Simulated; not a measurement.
# MnCl2: the cost of one run

Method: reference: DFT r2SCAN, plane waves, PAW, scalar-relativistic, no spin polarisation.

## (1) The starting structure

It takes space group P4_2/mnm (No. 136, tetragonal). The conventional cell has a = 5.985 Å, b = 5.985 Å, c = 4.065 Å, α = 90.00°, β = 90.00°, γ = 90.00°. Around Mn (site symmetry mmm) lie 6 Cl at 2.58 to 2.62 Å. Cl (site symmetry m2m) is surrounded by 3 Mn at 2.58 to 2.62 Å.

Coordinates:

```
Mn Cl
1.0
     5.98477    0.00000    0.00000
     0.00000    5.98477    0.00000
     0.00000    0.00000    4.06472
Mn Cl
2 4
Direct
  0.00000 0.00000 0.00000
  0.50000 0.50000 0.50000
  0.30500 0.30500 0.00000
  0.19500 0.80500 0.50000
  0.69500 0.69500 0.00000
  0.80500 0.19500 0.50000
```

## (2) Baseline

Contents of input.yaml:

```yaml
crystal:
  lattice:
    - [5.984775, 0.0, 0.0]
    - [0.0, 5.984775, 0.0]
    - [0.0, 0.0, 4.06472]
  atoms:
    - { symbol: Mn, position: [0.0, 0.0, 0.0] }
    - { symbol: Mn, position: [0.5, 0.5, 0.5] }
    - { symbol: Cl, position: [0.305, 0.305, 0.0] }
    - { symbol: Cl, position: [0.195, 0.805, 0.5] }
    - { symbol: Cl, position: [0.695, 0.695, 0.0] }
    - { symbol: Cl, position: [0.805, 0.195, 0.5] }
  symmetry: { tolerance: 0.0003 }
kpoints:
  mp_grid: { grid: [3, 3, 5], shift: [0, 0, 0] }
magnetization:
  spin_polarized: false
scf:
  occupations: { method: fermi_dirac }
hamiltonian:
  pseudopotentials: { kind: paw }
  xc: r2scan
basis:
  ecutwfc: 500
output:
  forces: true
  stress: true
  eigenvalues: true
```

On the command line:

```console
$ dft run input.yaml --threads 1 --pin off --max-ram 2560MiB --backend cpu --events-out ev --progress --plain --runs-dir out
```

**Question.** How long does this run take on 1 thread of Arm Neoverse V1, shared host, and how much memory does it need?

About 11 s, with a peak of 0.65 GiB.
